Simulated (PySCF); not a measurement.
# C₅H₁₁Ge−: runs on many settings, part 2 of 2

PySCF 2.14.0. Atoms count from 0. Earlier steps stand in the parts before.

## (4) NMR shieldings: PBE0/pcseg-1 in dimethylsulfoxide

Job settings and geometry (Å):

```
{"job": {"kind": "nmr", "xc": "PBE0", "basis": "pcseg-1", "solvent": "dimethylsulfoxide", "pop": true, "grid": 1, "scf": {"level_shift": 0.1}}, "charge": -1, "multiplicity": 1}
C      2.165823    -1.266189     0.104338
C      1.653536    -0.440685    -0.792733
Ge    -0.140498    -0.736912    -1.695587
C     -1.195283     0.260218    -0.208095
C     -1.370264    -0.659605     0.987531
C     -0.564636     1.566526     0.230893
H      1.635883    -2.159153     0.414799
H      3.130925    -1.125911     0.598162
H      2.263885     0.421302    -1.061827
H      0.017837     0.671631    -2.585786
H     -2.196866     0.486093    -0.607791
H     -1.873582    -1.582413     0.693996
H     -1.955252    -0.197174     1.795207
H     -0.394222    -0.924059     1.394461
H     -0.428504     2.221971    -0.627629
H     -1.170766     2.099702     0.980040
H      0.414986     1.376689     0.669035
```

With the program's defaults for keys left out, this is: GIAO PBE0/pcseg-1 NMR shielding, non-relativistic, IEF-PCM dimethylsulfoxide.

What it wrote:

```text
final grid: 60512 points
cycle   1  E = -2273.3707824580  dE = -5.374e-01  |g| = 4.099e-01  |ddm| = 3.891e+00
cycle   2  E = -2273.3851834161  dE = -1.440e-02  |g| = 3.931e-01  |ddm| = 1.074e+00
cycle   3  E = -2273.4261700197  dE = -4.099e-02  |g| = 4.827e-02  |ddm| = 3.311e-01
cycle   4  E = -2273.4268336377  dE = -6.636e-04  |g| = 2.057e-02  |ddm| = 9.193e-02
cycle   5  E = -2273.4269461341  dE = -1.125e-04  |g| = 3.604e-03  |ddm| = 3.055e-02
cycle   6  E = -2273.4269522128  dE = -6.079e-06  |g| = 1.509e-03  |ddm| = 1.391e-02
cycle   7  E = -2273.4269531294  dE = -9.166e-07  |g| = 5.159e-04  |ddm| = 6.524e-03
cycle   8  E = -2273.4269532606  dE = -1.312e-07  |g| = 2.260e-04  |ddm| = 2.589e-03
cycle   9  E = -2273.4269532873  dE = -2.666e-08  |g| = 4.835e-05  |ddm| = 1.089e-03
cycle  10  E = -2273.4269532899  dE = -2.672e-09  |g| = 1.453e-05  |ddm| = 4.257e-04
cycle  11  E = -2273.4269532903  dE = -3.274e-10  |g| = 5.524e-06  |ddm| = 1.362e-04
level shift removed, Fock matrix diagonalised once more
converged SCF energy = -2273.4269532903

GIAO shielding tensors (ppm)
atom      isotropic    diamagn.    paramagn.     s11        s22        s33       span
  0 C       69.639     254.904    -185.265    -40.396     86.427    162.885    203.281
  1 C       27.700     252.826    -225.126   -115.183      8.359    189.924    305.107
  2 Ge    1566.684    2755.207   -1188.524   1472.408   1511.037   1716.606    244.198
  3 C      168.274     241.714     -73.440    162.034    169.179    173.610     11.576
  4 C      171.682     247.405     -75.723    151.321    171.045    192.679     41.358
  5 C      165.456     247.520     -82.064    137.988    165.619    192.761     54.773
  6 H       26.377      32.005      -5.628     22.663     24.770     31.697      9.034
  7 H       25.475      29.285      -3.810     21.902     24.703     29.820      7.918
  8 H       23.546      31.700      -8.153     18.619     23.765     28.255      9.635
  9 H       28.043      31.305      -3.263     23.625     24.872     35.632     12.008
 10 H       30.928      32.106      -1.178     27.835     28.492     36.458      8.623
 11 H       30.532      30.635      -0.104     25.543     28.764     37.288     11.745
 12 H       30.863      30.122       0.741     26.624     27.907     38.057     11.432
 13 H       30.702      31.750      -1.048     26.104     31.400     34.600      8.497
 14 H       30.333      31.596      -1.264     24.923     29.472     36.603     11.680
 15 H       30.546      30.341       0.206     25.802     27.639     38.198     12.395
 16 H       30.465      31.778      -1.313     25.888     31.845     33.662      7.774
```

Wall time 28 s (1 thread of Arm Neoverse N1, shared host); peak memory 0.84 GiB.

No reference compound was run at this level, so shieldings alone are listed. Atoms listed in one row are averaged.

```csv
atoms,environment,σ (ppm)
C1,alkene CH,27.7
C0,terminal =CH2 carbon,69.6
C3,sp3 CH bonded to Ge,168.3
"C4, C5",methyl carbon,168.6
H8,hydrogen on an alkene CH,23.55
H7,hydrogen on a terminal =CH2 carbon,25.47
H6,hydrogen on a terminal =CH2 carbon,26.38
H9,hydrogen on a germanium bonded to 2 C,28.04
"H11, H12, H13, H14, H15, H16",hydrogen on a methyl carbon,30.57
H10,hydrogen on an sp3 CH bonded to Ge,30.93
Ge2,"germanium bonded to 2 C, H",1567
```

The run also stored atomic charges by several schemes (e):

| atoms | Mulliken | IAO | Hirshfeld | ESP fit |
| --- | --- | --- | --- | --- |
| C0 | -0.23 | -0.36 | -0.15 | -0.80 |
| C1 | -0.40 | -0.34 | -0.16 | 0.37 |
| Ge2 | -0.13 | -0.18 | -0.21 | -1.00 |
| C3 | -0.51 | -0.28 | -0.12 | 0.61 |
| C4, C5 | -0.21 | -0.41 | -0.14 | -0.65 |

Mayer bond orders: C0–C1 1.93, C1–Ge2 0.91, Ge2–C3 0.89, C3–C4 1.02, C3–C5 1.02.

## (5) TDDFT and polarisability: BLYP/6-31G

Settings changed since step 4:

```diff
@@ -1,2 +1,2 @@
-{"job": {"kind": "nmr", "xc": "PBE0", "basis": "pcseg-1", "solvent": "dimethylsulfoxide", "pop": true, "grid": 1, "scf": {"level_shift": 0.1}}, "charge": -1, "multiplicity": 1}
+{"job": {"kind": "uv", "xc": "BLYP", "basis": "6-31G", "nstates": 3, "ntriplets": 0, "tda": false}, "charge": -1, "multiplicity": 1}
 C      2.165823    -1.266189     0.104338
```

Method: TDDFT BLYP/6-31G, vertical, gas phase, core orbitals frozen in the response.

What it wrote:

```text
coarse grid: 60512 points
cycle   1  E = -2273.4585022966  dE = -3.730e-01  |g| = 7.812e-01  |ddm| = 3.660e+00
cycle   2  E = -2273.0540556885  dE =  4.044e-01  |g| = 1.381e+00  |ddm| = 3.272e+00
cycle   3  E = -2273.6351879574  dE = -5.811e-01  |g| = 2.293e-01  |ddm| = 2.316e+00
cycle   4  E = -2273.6498503525  dE = -1.466e-02  |g| = 7.746e-02  |ddm| = 3.384e-01
cycle   5  E = -2273.6510761642  dE = -1.226e-03  |g| = 3.980e-02  |ddm| = 1.590e-01
cycle   6  E = -2273.6516149180  dE = -5.388e-04  |g| = 1.095e-02  |ddm| = 7.075e-02
cycle   7  E = -2273.6516477769  dE = -3.286e-05  |g| = 2.573e-03  |ddm| = 2.105e-02
cycle   8  E = -2273.6516500857  dE = -2.309e-06  |g| = 7.653e-04  |ddm| = 6.078e-03
final grid: 128176 points
cycle   9  E = -2273.6516091115  dE =  4.579e-08  |g| = 1.253e-03  |ddm| = 5.742e-03
cycle  10  E = -2273.6516079370  dE =  1.174e-06  |g| = 2.289e-03  |ddm| = 5.018e-03
cycle  11  E = -2273.6516095309  dE = -1.594e-06  |g| = 3.336e-04  |ddm| = 3.487e-03
cycle  12  E = -2273.6516095583  dE = -2.744e-08  |g| = 6.927e-05  |ddm| = 3.541e-04
cycle  13  E = -2273.6516095597  dE = -1.432e-09  |g| = 1.743e-05  |ddm| = 1.084e-04
cycle  14  E = -2273.6516095598  dE = -9.368e-11  |g| = 3.543e-06  |ddm| = 2.301e-05
converged SCF energy = -2273.6516095598

Static polarisability (au): isotropic 96.158, principal 86.716 95.833 105.924

Singlet excitations
state   eV       nm        f      main configurations
  1   3.5033    353.9   0.03776   H->L 0.97
  2   4.7372    261.7   0.05390   H->L+1 0.86
  3   4.8616    255.0   0.04369   H->L+2 0.81, H-1->L 0.10
```

Wall time 29 s (1 thread of Arm Neoverse N1, shared host); peak memory 0.68 GiB.

Frontier orbitals and where they lie:

| orbital | eV | atoms |
| --- | --- | --- |
| HOMO−3 | -1.57 | C0 45 %, C1 42 %, Ge2 5 % |
| HOMO−2 | -1.08 | C1 29 %, Ge2 29 %, H9 28 % |
| HOMO−1 | -0.53 | C3 35 %, Ge2 25 %, H9 10 % |
| HOMO | 1.18 | Ge2 74 %, C3 8 %, H9 5 % |
| LUMO | 4.42 | C1 39 %, C0 39 %, Ge2 11 % |
| LUMO+1 | 5.54 | Ge2 46 %, C1 12 %, H9 11 % |
| LUMO+2 | 5.74 | Ge2 51 %, C1 17 %, C3 10 % |

With each of the 3 states as a Gaussian band of 0.4 eV half-width at 1/e, the curve within the window shown has maxima at 354 nm (ε 1,500), 258 nm (ε 3,900) L/(mol cm). Beyond the last state computed it falls off for lack of states. The curve at chosen wavelengths:

```tsv
nm	ε (L/mol/cm)
240	1716
247	2871
255	3760
262	3765
270	3012
277	2101
285	1200
292	686
300	412
307	386
314	502
322	746
329	1000
337	1269
344	1439
352	1526
359	1504
366	1402
374	1220
381	1032
389	814
396	638
404	466
411	345
419	238
426	168
```

Ground-state properties from the same run:

```
           property  computed
polarisability (Å³)     14.25
 HOMO–LUMO gap (eV)      3.24
      −ε(HOMO) (eV)     -1.18
```

## (6) Nuclear shieldings: LC-wPBE/pcseg-1

Settings changed since step 5:

```diff
@@ -1,2 +1,2 @@
-{"job": {"kind": "uv", "xc": "BLYP", "basis": "6-31G", "nstates": 3, "ntriplets": 0, "tda": false}, "charge": -1, "multiplicity": 1}
+{"job": {"kind": "nmr", "xc": "LC-wPBE", "basis": "pcseg-1", "pop": false, "scf": {"conv": 1e-07}}, "charge": -1, "multiplicity": 1}
 C      2.165823    -1.266189     0.104338
```

Level: GIAO LC-wPBE/pcseg-1 NMR shielding, non-relativistic, gas phase.

What it wrote:

```text
final grid: 128176 points
cycle   1  E = -2273.4164906931  dE = -2.328e-01  |g| = 3.418e-01  |ddm| = 3.859e+00
cycle   2  E = -2273.4470716812  dE = -3.058e-02  |g| = 2.292e-01  |ddm| = 8.812e-01
cycle   3  E = -2273.4605881404  dE = -1.352e-02  |g| = 4.977e-02  |ddm| = 2.670e-01
cycle   4  E = -2273.4614215840  dE = -8.334e-04  |g| = 1.856e-02  |ddm| = 1.079e-01
cycle   5  E = -2273.4615289649  dE = -1.074e-04  |g| = 4.229e-03  |ddm| = 3.507e-02
cycle   6  E = -2273.4615389464  dE = -9.981e-06  |g| = 1.722e-03  |ddm| = 1.548e-02
cycle   7  E = -2273.4615406010  dE = -1.655e-06  |g| = 5.175e-04  |ddm| = 6.441e-03
cycle   8  E = -2273.4615408281  dE = -2.271e-07  |g| = 1.988e-04  |ddm| = 2.563e-03
cycle   9  E = -2273.4615408571  dE = -2.903e-08  |g| = 4.994e-05  |ddm| = 5.866e-04
converged SCF energy = -2273.4615408571

GIAO shielding tensors (ppm)
atom      isotropic    diamagn.    paramagn.     s11        s22        s33       span
  0 C       76.006     253.840    -177.834    -40.113    101.224    166.908    207.020
  1 C       21.511     251.816    -230.306   -134.641      1.571    197.603    332.244
  2 Ge    1567.164    2753.606   -1186.442   1460.257   1503.615   1737.621    277.363
  3 C      178.603     240.666     -62.063    170.473    180.068    185.268     14.795
  4 C      175.470     246.339     -70.870    155.400    175.786    195.223     39.823
  5 C      170.791     246.408     -75.617    144.897    171.285    196.192     51.295
  6 H       26.654      32.245      -5.591     23.055     24.939     31.968      8.912
  7 H       26.082      29.866      -3.783     22.352     25.370     30.525      8.173
  8 H       23.482      31.936      -8.454     17.852     24.205     28.388     10.536
  9 H       27.626      30.552      -2.927     23.063     24.384     35.430     12.367
 10 H       31.497      32.320      -0.823     27.949     29.082     37.459      9.511
 11 H       30.611      30.755      -0.144     25.576     28.984     37.273     11.697
 12 H       31.418      30.675       0.743     27.106     28.586     38.561     11.455
 13 H       30.747      31.724      -0.977     25.992     31.348     34.901      8.909
 14 H       30.301      31.569      -1.269     24.737     29.561     36.604     11.867
 15 H       31.158      30.891       0.267     26.373     28.330     38.771     12.398
 16 H       30.647      31.751      -1.103     25.917     32.001     34.024      8.107
```

Wall time 51 s (1 thread of Arm Neoverse N1, shared host); peak memory 0.78 GiB.


## (7) Run by run: NMR shifts

Isotropic shieldings (ppm) of some atoms, chosen among heavy atoms and hydrogens apart, means over like atoms, with basis size and wall time:

| run | C1 | C0 | C3 | C4 | H7 | H10 | Ge2 | functions | time |
| --- | --- | --- | --- | --- | --- | --- | --- | --- | --- |
| PBE0/pcseg-1 in dimethylsulfoxide | 27.7 | 69.6 | 168.3 | 168.6 | 25.47 | 30.93 | 1567 | 152 | 28 s |
| LC-wPBE/pcseg-1 | 21.5 | 76.0 | 178.6 | 173.1 | 26.08 | 31.50 | 1567 | 152 | 51 s |

## (8) What came out

This closing draws on all 2 parts.

| quantity | value |
| --- | --- |
| shieldings of C, H (PBE0/pcseg-1, dimethylsulfoxide, a mean where the table joins atoms) | C1 27.7, C0 69.6, C3 168.3, C4 168.6, H8 23.5, H7 25.5, H6 26.4, H9 28.0 ppm and more |
| lowest singlet (BLYP/6-31G) | 3.50 eV (354 nm), f = 0.038 |
| brightest single state of those computed | state 2, 4.74 eV, f = 0.054 |
| range of the shielding of C3 | 168.3 to 178.6 ppm |
| property runs in this session | 5, of which 1 failed and 1 gave unsound results |

In words: Single values in the summary come from the first run of each kind that ended normally (BLYP/6-31G; PBE0/pcseg-1), which need not be the best level. At PBE0/pcseg-1: The widest tensor belongs to C1: span 305 ppm, with a paramagnetic part of -225 ppm. The lowest singlet, at 3.50 eV, is HOMO→LUMO 0.97 and is weak; of the 3 states computed, the strongest absorption comes from state 2 at 4.74 eV (the last state computed is bright too, and its partners may lie past the list). The lowest singlet lies above −ε(HOMO); no detachment energy was computed, so the anion's states may not be bound. In ppm, C3 moves most: its shielding spreads over 10.3 ppm, from 168.3 (PBE0/pcseg-1 in dimethylsulfoxide) to 178.6 (LC-wPBE/pcseg-1). Spin-orbit coupling is left out, which matters for shieldings and couplings at and beside the heavy atoms. At BLYP/6-31G the HOMO lies above zero (+1.18 eV), as often for anions in the gas phase: self-interaction error lifts it, or the electron is held by the finite basis alone; counter-ions and solvent are missing.
